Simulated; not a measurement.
# PH2Br: what a guessed cell relaxes into

The task: take a trial cell of PH2Br to zero force and stress.

Method: DFT PBE+D3(BJ), scalar-relativistic, plane waves, PAW.

**1. The structure to begin with**

The structure is tetragonal, space group P4/mmm (No. 123). Conventional cell: a = 4.202 Å, b = 4.202 Å, c = 3.659 Å, α = 90.00°, β = 90.00°, γ = 90.00°. H (site symmetry mmm) has 2 Br at 2.10 Å as nearest neighbours. Around P (site symmetry 4/mmm) lie 8 H at 2.79 Å. Br (site symmetry 4/mmm) is surrounded by 4 H at 2.10 Å.

Structure file:

```cif
data_structure
_symmetry_space_group_name_H-M 'P 1'
_symmetry_Int_Tables_number 1
_cell_length_a 4.2024
_cell_length_b 4.2024
_cell_length_c 3.6588
_cell_angle_alpha 90.000
_cell_angle_beta 90.000
_cell_angle_gamma 90.000
_cell_volume 64.61
loop_
_atom_site_label
_atom_site_type_symbol
_atom_site_fract_x
_atom_site_fract_y
_atom_site_fract_z
_atom_site_occupancy
H1 H 0.50000 0.00000 0.00000 1
H2 H 0.00000 0.50000 0.00000 1
P1 P 0.50000 0.50000 0.50000 1
Br1 Br 0.00000 0.00000 0.00000 1
```

The cell is invented: species swapped into a database cell of SrFeO2 (P4/mmm, No. 123), with P on the Sr sites, Br on the Fe sites and H on the O sites. Its size is a rough estimate.

**2. Probe: one point on a coarse mesh**

File input.yaml:

```yaml
crystal:
  lattice:
    - [4.20239122, 0.0, 0.0]
    - [0.0, 4.20239122, 0.0]
    - [0.0, 0.0, 3.65879587]
  atoms:
    - { symbol: H, position: [0.5, 0.0, 0.0] }
    - { symbol: H, position: [0.0, 0.5, 0.0] }
    - { symbol: P, position: [0.5, 0.5, 0.5] }
    - { symbol: Br, position: [0.0, 0.0, 0.0] }
basis:
  ecutwfc: 420
kpoints:
  mp_grid: { grid: [4, 4, 6] }
hamiltonian:
  xc: pbe
  dispersion: d3bj
scf:
  occupations: { method: gaussian, width: 0.1 }
  lower_state_search: "off"
output:
  forces: true
  stress: true
  eigenvalues: true
```

Started as:

```bash
> dft run input.yaml --threads 1 --pin off --max-ram 2560MiB --backend cpu --events-out ev --progress --plain --runs-dir out
```

Output, shortened:

```text
Warning: RAYON_NUM_THREADS=1 ignored (pool sized by the plan → 1); use --threads N
[...]
Pseudopotentials: kind: paw
Pseudopotential: H, paw, valence charge 1, recommended cutoff 420 eV (normal), H.paw
Pseudopotential: P, paw, valence charge 5, recommended cutoff 420 eV (normal), P.paw
Pseudopotential: Br, paw, valence charge 7, recommended cutoff 420 eV (normal), Br.paw
Functional definition: PBE
[...]
Crystal: 4 atoms, lattice volume = 64.615 Å³
Basis set: ecut = 420 eV, 1241 PW (Γ), exchange–correlation on 60×60×50 points (8 copies of the dense FFT grid, shifted against one another)
Bands: 11, of which v1, the nominal top of the filled ones, is band 7 counted from 1 (6 counted from 0)
Symmetry: 16 space group operations
[...]
SCF converged after 6 iterations
Free energy (F): -3565.746409 eV
[...]
E sigma→0 (E₀):  -3565.735897 eV
Entropy (-TS):   -0.021024 eV (-5.256 meV/atom)
Fermi energy:    3.678389 eV
[...]
--- Forces (eV/Å), atoms counted from 1 ---
  atom   1  H      0.00000000     0.00000000     0.00000000
  atom   2  H      0.00000000     0.00000000     0.00000000
  atom   3  P      0.00000000     0.00000000     0.00000000
  atom   4  Br     0.00000000     0.00000000     0.00000000
[...]
--- Stress (GPa, compression-positive) ---
       -7.826346       0.000000       0.000000
        0.000000      -7.826346       0.000000
        0.000000       0.000000      -7.911033
  P = ⅓ Tr σ = -7.8546 GPa (-78.546 kbar)
--- Band table (eV; the first three rows and the last of 24) ---
  k-point 0: bands = ["-12.4906", "-5.7591", "-0.3618", "-0.3618", "1.1231", "1.2324", "3.0030", "4.2034", "4.2034", "4.8774", "9.1769"]
[...]
```

It took 1.2 s on 1 thread of Arm Neoverse V2, shared host; peak memory 0.29 GiB.

From the probe: pressure -7.9 GPa, largest force 0.00 eV/Å, gap on this mesh none (metal). A guess like this is first relaxed loosely on the coarse mesh.

**3. Rough relaxation on the coarse mesh**

Edit input.yaml of step 2 so:

```diff
@@ -24 +24,6 @@
   eigenvalues: true
+relax:
+  adjacent_minimum: "off"
+  f_tol: 0.04
+  max_steps: 70
+  cell: { stress_tol: 0.4 }
```

Started as:

```bash
> dft run input.yaml --threads 1 --pin off --max-ram 2560MiB --backend cpu --events-out ev --progress --plain --runs-dir out
```

Output:

```text
Warning: RAYON_NUM_THREADS=1 ignored (pool sized by the plan → 1); use --threads N
Engine: dft, aarch64-unknown-linux-gnu
[... 5 set-up lines as earlier in the session ...]
  parameter kappa = 0.804
  parameter beta = 0.06672455060314922
  exchange = pbe_x(kappa = kappa, mu = beta*pi^2/3)
  correlation = pbe_c(beta = beta)
Crystal: 4 atoms, lattice volume = 64.615 Å³
Basis set: ecut = 420 eV, 1241 PW (Γ), exchange–correlation on 60×60×50 points (8 copies of the dense FFT grid, shifted against one another)
Bands: 11, of which v1, the nominal top of the filled ones, is band 7 counted from 1 (6 counted from 0)
[... 1 set-up line as earlier in the session ...]
Space group: P4/mmm (ITA 123), of the structure as read, at distance tolerance 4.0e-5 Å
k-points: 24 of 96
Non-local potential: H, projectors of the file, l = 0: 2, l = 1: 1
Non-local potential: P, projectors of the file, l = 0: 2, l = 1: 2, l = 2: 2
Non-local potential: Br, projectors of the file, l = 0: 2, l = 1: 2, l = 2: 2
PAW form: soft (Blöchl's): semilocal exchange-correlation on the pseudo side does not see the compensation charge
PAW one-centre angular grid: H, 110 points (default); XC on 64 Gauss nodes
PAW one-centre angular grid: P, 110 points (default); XC on 64 Gauss nodes
PAW one-centre angular grid: Br, 110 points (default); XC on 64 Gauss nodes
Initial density: superposition of atomic densities (neutral atoms: chi_scale 0, normalization atom), corrected by the library's trained network
Initial wavefunctions: pseudopotential atomic-orbital guess
Functional: x = pbe(κ = 0.804, μ = 0.2195149727645171), c = pbe(β = 0.06672455060314922)
SCF iter   1: F=—  HF=-3565.751681 eV  |F-HF|=—  |Δ(HF+E_count)|=         —  Δρ=5.21e-3  dr2=3.42e-2  ethr=1.77e-3  ⟨swp⟩=6.5  Hψ=1792  notcnv=0
preconditioner: auto → none  [metal: Δε(μ)=0.019 eV  Ē_g=8.637 eV  σ=0.100 eV  W_gap=0.11  n_scr=6 (ndim 8)  ℏωp=17.3 eV  f_vac=0.000  D(μ)=4.72/eV (n_scr^D=48)  sad-step TF]
SCF iter   2: F=—  HF=-3565.749641 eV  |F-HF|=—  |Δ(HF+E_count)|=   2.04e-3  Δρ=3.60e-3  dr2=1.95e-2  ethr=2.44e-4  ⟨swp⟩=1.4  Hψ=483  notcnv=0
SCF iter   3: F=—  HF=-3565.746388 eV  |F-HF|=—  |Δ(HF+E_count)|=   3.25e-3  Δρ=6.47e-4  dr2=3.50e-4  ethr=1.39e-4  ⟨swp⟩=2.0  Hψ=336  notcnv=0
SCF iter   4: F=—  HF=-3565.746400 eV  |F-HF|=—  |Δ(HF+E_count)|=   1.24e-5  Δρ=1.98e-4  dr2=1.90e-5  ethr=2.50e-6  ⟨swp⟩=2.5  Hψ=442  notcnv=0
SCF iter   5: F=—  HF=-3565.746409 eV  |F-HF|=—  |Δ(HF+E_count)|=   8.77e-6  Δρ=6.13e-5  dr2=3.58e-6  ethr=1.35e-7  ⟨swp⟩=2.1  Hψ=432  notcnv=0
SCF iter   6: F=-3565.746409 eV  HF=-3565.746409 eV  |F-HF|=1.85e-7  |Δ(HF+E_count)|=   1.41e-7  Δρ=1.59e-5  dr2=7.40e-8  ethr=7.14e-10  ⟨swp⟩=6.3  Hψ=1803  notcnv=0
SCF 1 converged in 6 iterations: F = -3565.746409 eV  dr2 = 7.40e-8
relax step   1: F+E_penalty+E_count = -3565.74640884 eV  Δ(F+E_penalty+E_count) = +0.000e0 eV  max|allowed force component| = 3.026e-30 eV/Å  Δτ_max = 0.0000 Å  P = -7.855 GPa  Ω = 64.615 Å³  (6 SCF iters, dr2 threshold 1.00e-7 eV, accepted)
Crystal: 4 atoms, lattice volume = 56.389 Å³
Basis set: ecut = 420 eV, 1075 PW (Γ), exchange–correlation on 60×60×50 points (8 copies of the dense FFT grid, shifted against one another)
Initial density: handed on by an earlier stage of this run
Initial wavefunctions: those handed on with the density
iter 1 solved again at ethr=4.46e-4 eV; its pass at ethr=3.10e-3 eV (dr2=6.25e-2 eV) is discarded
SCF iter   1: F=—  HF=-3566.107075 eV  |F-HF|=—  |Δ(HF+E_count)|=         —  Δρ=6.79e-3  dr2=6.25e-2  ethr=4.46e-4  ⟨swp⟩=1.2  Hψ=2316  notcnv=0
preconditioner: auto → none  [metal: Δε(μ)=0.027 eV  Ē_g=9.191 eV  σ=0.100 eV  W_gap=0.15  n_scr=6 (ndim 8)  ℏωp=18.5 eV  f_vac=0.000  D(μ)=5.41/eV (n_scr^D=72)]
SCF iter   2: F=—  HF=-3566.095356 eV  |F-HF|=—  |Δ(HF+E_count)|=   1.17e-2  Δρ=3.16e-3  dr2=1.26e-2  ethr=4.46e-4  ⟨swp⟩=1.0  Hψ=265  notcnv=0
SCF iter   3: F=—  HF=-3566.092611 eV  |F-HF|=—  |Δ(HF+E_count)|=   2.75e-3  Δρ=5.98e-4  dr2=2.42e-4  ethr=8.99e-5  ⟨swp⟩=2.5  Hψ=402  notcnv=0
SCF iter   4: F=—  HF=-3566.092561 eV  |F-HF|=—  |Δ(HF+E_count)|=   5.02e-5  Δρ=2.06e-4  dr2=1.44e-5  ethr=1.73e-6  ⟨swp⟩=2.2  Hψ=424  notcnv=0
SCF iter   5: F=—  HF=-3566.092567 eV  |F-HF|=—  |Δ(HF+E_count)|=   6.01e-6  Δρ=3.90e-5  dr2=8.48e-7  ethr=1.03e-7  ⟨swp⟩=2.5  Hψ=441  notcnv=0
SCF iter   6: F=-3566.092566 eV  HF=-3566.092566 eV  |F-HF|=9.43e-9  |Δ(HF+E_count)|=   2.07e-7  Δρ=1.12e-5  dr2=5.05e-8  ethr=2.86e-9  ⟨swp⟩=7.3  Hψ=1514  notcnv=0
SCF 2 converged in 6 iterations: F = -3566.092566 eV  dr2 = 5.05e-8
relax step   2: F+E_penalty+E_count = -3566.09256646 eV  Δ(F+E_penalty+E_count) = -3.462e-1 eV  max|allowed force component| = 4.690e-30 eV/Å  Δτ_max = 0.0000 Å  P = -5.115 GPa  Ω = 56.389 Å³  energy of the carried Pulay correction = +3.048e-3 eV  (6 SCF iters, dr2 threshold 4.00e-7 eV, accepted)
Crystal: 4 atoms, lattice volume = 50.286 Å³
Basis set: ecut = 420 eV, 1011 PW (Γ), exchange–correlation on 60×60×50 points (8 copies of the dense FFT grid, shifted against one another)
iter 1 solved again at ethr=2.25e-4 eV; its pass at ethr=3.10e-3 eV (dr2=3.15e-2 eV) is discarded
SCF iter   1: F=—  HF=-3566.232288 eV  |F-HF|=—  |Δ(HF+E_count)|=         —  Δρ=5.56e-3  dr2=3.15e-2  ethr=2.25e-4  ⟨swp⟩=1.3  Hψ=2395  notcnv=0
preconditioner: auto → none  [metal: Δε(μ)=0.032 eV  Ē_g=9.713 eV  σ=0.100 eV  W_gap=0.18  n_scr=6 (ndim 8)  ℏωp=19.6 eV  f_vac=0.000  D(μ)=4.53/eV (n_scr^D=48)]
SCF iter   2: F=—  HF=-3566.225658 eV  |F-HF|=—  |Δ(HF+E_count)|=   6.63e-3  Δρ=2.66e-3  dr2=6.46e-3  ethr=2.25e-4  ⟨swp⟩=1.0  Hψ=265  notcnv=0
SCF iter   3: F=—  HF=-3566.224198 eV  |F-HF|=—  |Δ(HF+E_count)|=   1.46e-3  Δρ=3.44e-4  dr2=5.03e-5  ethr=4.61e-5  ⟨swp⟩=2.5  Hψ=404  notcnv=0
SCF iter   4: F=—  HF=-3566.224207 eV  |F-HF|=—  |Δ(HF+E_count)|=   9.18e-6  Δρ=1.45e-4  dr2=1.25e-5  ethr=3.59e-7  ⟨swp⟩=2.1  Hψ=452  notcnv=0
SCF iter   5: F=—  HF=-3566.224204 eV  |F-HF|=—  |Δ(HF+E_count)|=   2.79e-6  Δρ=3.25e-5  dr2=6.43e-7  ethr=8.93e-8  ⟨swp⟩=1.9  Hψ=373  notcnv=0
SCF iter   6: F=-3566.224204 eV  HF=-3566.224204 eV  |F-HF|=3.50e-8  |Δ(HF+E_count)|=   1.02e-7  Δρ=7.91e-6  dr2=4.96e-8  ethr=2.86e-9  ⟨swp⟩=7.9  Hψ=1574  notcnv=0
WARN: dispersion: an atom stands within reach of a switch of its C6 between two reference coordination numbers of its element: through that C6 alone, e_disp changes by 0.025 eV or more while the distances to its neighbours run over a stretch of 0.05 Å that contains this geometry (sites counted from 0 in the run's list of atoms or, in a supercell that it derives, in that cell's: here a list of 4) — site 2 (P): coordination number 2.456 (about 2.02 to 2.89 with every neighbour 0.05 Å farther or nearer), switch near 2.498 between the references 2.010 (weight 0.58) and 2.986 (weight 0.42), e_disp changing by some 0.03 eV. This is how the published method behaves, and the energy and the forces stay consistent. Where you compare this geometry's total energy with another's, compare their components.e_disp too, and, where the geometries are yours to choose, keep both on one side of the switch, which a site's coordination number tells: a relaxation that ends in reach of it can search the other side under relax.adjacent_minimum: search, except where no move that the cell, the constraints and the symmetry allow carries the atom there
SCF 3 converged in 6 iterations: F = -3566.224204 eV  dr2 = 4.96e-8
relax step   3: F+E_penalty+E_count = -3566.22420425 eV  Δ(F+E_penalty+E_count) = -1.316e-1 eV  max|allowed force component| = 4.388e-30 eV/Å  Δτ_max = 0.0000 Å  P = +1.325 GPa  Ω = 50.286 Å³  energy of the carried Pulay correction = +5.586e-3 eV  (6 SCF iters, dr2 threshold 4.00e-7 eV, accepted)
[... 12 lines left out ...]
relax step   4: F+E_penalty+E_count = -3566.25464652 eV  Δ(F+E_penalty+E_count) = -3.044e-2 eV  max|allowed force component| = 8.443e-31 eV/Å  Δτ_max = 0.0000 Å  P = +0.653 GPa  Ω = 50.510 Å³  energy of the carried Pulay correction = +5.467e-3 eV  (6 SCF iters, dr2 threshold 4.00e-7 eV, accepted)
[... 13 lines left out ...]
relax step   5: F+E_penalty+E_count = -3566.25328988 eV  Δ(F+E_penalty+E_count) = +1.357e-3 eV  max|allowed force component| = 2.650e-31 eV/Å  Δτ_max = 0.0000 Å  P = +0.495 GPa  Ω = 50.385 Å³  energy of the carried Pulay correction = +5.492e-3 eV  (6 SCF iters, dr2 threshold 4.00e-7 eV, rejected (line search))
[... 12 lines left out ...]
relax step   6: F+E_penalty+E_count = -3566.26219122 eV  Δ(F+E_penalty+E_count) = -7.545e-3 eV  max|allowed force component| = 2.290e-30 eV/Å  Δτ_max = 0.0000 Å  P = +0.254 GPa  Ω = 50.813 Å³  energy of the carried Pulay correction = +5.319e-3 eV  (6 SCF iters, accepted)
Basis set: ecut = 420 eV, 1003 PW (Γ), exchange–correlation on 54×54×48 points (8 copies of the dense FFT grid, shifted against one another)
Initial wavefunctions: pseudopotential atomic-orbital guess (no wavefunctions were taken with the density)
iter 1 solved again at ethr=1.45e-6 eV; its pass at ethr=3.10e-3 eV (dr2=2.02e-4 eV) is discarded
SCF iter   1: F=—  HF=-3566.259017 eV  |F-HF|=—  |Δ(HF+E_count)|=         —  Δρ=2.70e-4  dr2=5.02e-6  ethr=1.45e-6  ⟨swp⟩=3.4  Hψ=2724  notcnv=0
preconditioner: auto → none  [metal: Δε(μ)=0.076 eV  Ē_g=9.549 eV  σ=0.100 eV  W_gap=0.36  n_scr=6 (ndim 8)  ℏωp=19.5 eV  f_vac=0.000  D(μ)=3.53/eV (n_scr^D=38)]
SCF iter   2: F=—  HF=-3566.259050 eV  |F-HF|=—  |Δ(HF+E_count)|=   3.29e-5  Δρ=1.36e-4  dr2=1.14e-6  ethr=3.58e-8  ⟨swp⟩=2.4  Hψ=449  notcnv=0
SCF iter   3: F=—  HF=-3566.259058 eV  |F-HF|=—  |Δ(HF+E_count)|=   8.39e-6  Δρ=7.35e-6  dr2=1.61e-8  ethr=8.17e-9  ⟨swp⟩=2.2  Hψ=425  notcnv=0
iter 4 did not close the SCF: its close was put off for the readings that it lacked (scf_convergence_deferred on its scf_iter line)
SCF iter   4: F=-3566.259058 eV  HF=-3566.259058 eV  |F-HF|=9.82e-11  |Δ(HF+E_count)|=   9.94e-9  Δρ=1.33e-6  dr2=5.67e-10  ethr=1.15e-10  ⟨swp⟩=2.4  Hψ=442  notcnv=0
iter 5 did not close the SCF: its close was put off for the readings that it lacked (scf_convergence_deferred on its scf_iter line)
SCF iter   5: F=-3566.259058 eV  HF=-3566.259058 eV  |F-HF|=3.64e-12  |Δ(HF+E_count)|=  3.38e-10  Δρ=2.39e-7  dr2=2.01e-11  ethr=4.05e-12  ⟨swp⟩=2.3  Hψ=444  notcnv=0
SCF iter   6: F=-3566.259058 eV  HF=-3566.259058 eV  |F-HF|=2.27e-12  |Δ(HF+E_count)|=  4.55e-13  Δρ=6.66e-8  dr2=1.08e-12  ethr=1.00e-12  ⟨swp⟩=3.9  Hψ=1256  notcnv=0
WARN: dispersion: an atom stands within reach of a switch of its C6 between two reference coordination numbers of its element: through that C6 alone, e_disp changes by 0.025 eV or more while the distances to its neighbours run over a stretch of 0.05 Å that contains this geometry (sites counted from 0 in the run's list of atoms or, in a supercell that it derives, in that cell's: here a list of 4) — site 2 (P): coordination number 2.453 (about 2.02 to 2.89 with every neighbour 0.05 Å farther or nearer), switch near 2.498 between the references 2.010 (weight 0.59) and 2.986 (weight 0.41), e_disp changing by some 0.03 eV. This is how the published method behaves, and the energy and the forces stay consistent. Where you compare this geometry's total energy with another's, compare their components.e_disp too, and, where the geometries are yours to choose, keep both on one side of the switch, which a site's coordination number tells: a relaxation that ends in reach of it can search the other side under relax.adjacent_minimum: search, except where no move that the cell, the constraints and the symmetry allow carries the atom there
SCF 7 converged in 6 iterations: F = -3566.259058 eV  dr2 = 1.08e-12
relax step   7: F+E_penalty+E_count = -3566.25905813 eV  Δ(F+E_penalty+E_count) = +3.133e-3 eV  max|allowed force component| = 1.257e-30 eV/Å  Δτ_max = 0.0000 Å  P = +0.216 GPa  Ω = 50.813 Å³  stress off target by 2.43e-1 GPa  SCF on the basis re-selected at this cell (its energy is not comparable with the rows above)  (6 SCF iters)
basis re-selected at this cell: Δ(F+E_penalty+E_count) = +3.133e-3 eV, ΔP = -0.038 GPa vs the last step (what re-selecting the basis moved, of the pressure what is left beyond the Pulay correction that the steps carried, after the strain that the cell walked since its last selection, with what the two solves' SCF thresholds leave and, on support functions, any second-order correction that the steps lacked; it is no measure of the basis error at this ecutwfc). The dense FFT grid was sized anew with the basis: this SCF ran on 27×27×24 points, the steps before it on 30×30×25, so part of this shift can come from that change (see relax.cell in the input reference). This SCF's stress stands 2.43e-1 GPa from its target on what of the cell is left free (relax.cell.stress_tol is 4.00e-1 GPa) and its largest allowed force component is 1.26e-30 eV/Å (relax.f_tol is 4.00e-2 eV/Å): within both
SCF converged after 6 iterations
Free energy (F): -3566.259058 eV
Harris-Foulkes:  -3566.259058 eV  (|F-HF|=2.27e-12)
Internal energy: -3566.241418 eV  (E = F + TS)
E sigma→0 (E₀):  -3566.250238 eV
Entropy (-TS):   -0.017640 eV (-4.410 meV/atom)
Fermi energy:    6.111991 eV
--- Per-component energies (eV) ---
  E_band       = -1.826652
  E_kinetic    = 220.867805
  E_local      = -215.740103  (includes V_loc(G=0)·N_el)
  E_nonlocal   = 106.799821
  E_hartree    = 43.651546
  E_xc         = -338.257297
  E_vxc        = -180.616391  (∫ρ·V_xc dr)
  E_paw        = -2817.114690  (= ΣΔE_a)
  E_vpaw       = -20.439203  (= ΣTr[D̂ρ^β])
  E_aug_tail   = -0.001673  (compensation charges beyond the density's cutoff)
  E_ewald      = -565.613148
  E_disp       = -0.833679  (pairwise vdW)
  E_smearing   = -0.017640  (= −TS)
  E_closure    = 0.000000  (closes the sum)
  Σ components = -3566.259058   (vs F -3566.259058, Δ=0.00e0)
--- Forces (eV/Å), atoms counted from 1 ---
  atom   1  H      0.00000000     0.00000000    -0.00000000
  atom   2  H     -0.00000000     0.00000000     0.00000000
  atom   3  P      0.00000000     0.00000000    -0.00000000
  atom   4  Br    -0.00000000     0.00000000     0.00000000
  max |Σ_I F_I| component: 1.28e-30 eV/Å
--- Stress (GPa, compression-positive) ---
        0.202604      -0.000000       0.000000
       -0.000000       0.202604      -0.000000
        0.000000      -0.000000       0.243266
  P = ⅓ Tr σ = 0.2162 GPa (2.162 kbar)
--- Band table (eV; the first three rows and the last of 24) ---
  k-point 0: bands = ["-10.8921", "-3.8144", "1.2553", "1.2553", "2.8580", "4.5511", "6.2432", "6.8958", "6.8958", "8.8562", "11.9930"]
  k-point 1: bands = ["-10.6902", "-3.6316", "1.5090", "1.5090", "2.9724", "3.0826", "5.6609", "6.8395", "6.8395", "8.5155", "14.0349"]
  k-point 2: bands = ["-10.2271", "-3.3422", "1.3836", "2.1344", "2.1344", "3.5714", "3.6067", "6.5179", "6.5179", "8.7428", "13.2135"]
  k-point 23: bands = ["-9.3632", "-2.1815", "-0.7625", "-0.7625", "0.8859", "2.7254", "4.3368", "4.3368", "10.5261", "10.5261", "16.5769"]
--- Relaxed structure (6 steps of the walk, 5 accepted, 1 SCFs on fresh bases) ---
  F+E_penalty+E_count = -3566.25905813 eV   max|allowed force component| = 1.257e-30 eV/Å   (the final SCF, on the basis selected at the relaxed cell)
  cell:  # Å, volume = 50.8127 Å³
    - [4.025060676738987, -1.2101647617859517e-33, 0.0]
    - [-1.2101647617859517e-33, 4.025060676738988, 0.0]
    - [0.0, 0.0, 3.1363713516809644]
  atoms:
    - { symbol: H, position: [0.5, -2.4615390965994053e-36, 0.0] }
    - { symbol: H, position: [1.9216788174588645e-35, 0.5, 0.0] }
    - { symbol: P, position: [0.5, 0.5, 0.5000000000000001] }
    - { symbol: Br, position: [6.148253334460821e-36, 3.1328679411265336e-37, 0.0] }
```

It took 9.2 s on 1 thread of Arm Neoverse V2, shared host; peak memory 0.3 GiB.

The steps of the relaxation:

```
step  energy from step 1 (eV/cell)  largest force component (eV/Å)  pressure (GPa)  volume (Å³)
   1                        0.0000                          0.0000           -7.85        64.61
   2                       -0.3462                          0.0000           -5.12        56.39
   3                       -0.4778                          0.0000            1.33        50.29
   4                       -0.5082                          0.0000            0.65        50.51
   5                       -0.5069                          0.0000            0.49        50.38
   6                       -0.5158                          0.0000            0.25        50.81
   7                       -0.5126                          0.0000            0.22        50.81
```

Step 1 is the start. Step 7 repeats the geometry before it on a plane-wave basis chosen anew for that cell, so its energy need not be comparable with the rows above. Step 5 was tried and not accepted.

|  | before | after | change |
| --- | --- | --- | --- |
| a (Å) | 4.202 | 4.025 | -4.2 % |
| b (Å) | 4.202 | 4.025 | -4.2 % |
| c (Å) | 3.659 | 3.136 | -14.3 % |
| volume (Å³/atom) | 16.15 | 12.70 | -21.4 % |
| shortest distance (Å) | 2.101 | 2.013 | -4.2 % |
| space group (0.01 Å) | P4/mmm | P4/mmm | same |

Forces and stress were held to the start's 16 operations: a distortion of lower symmetry was not tested.

(Part 1 of 3 ends here.)
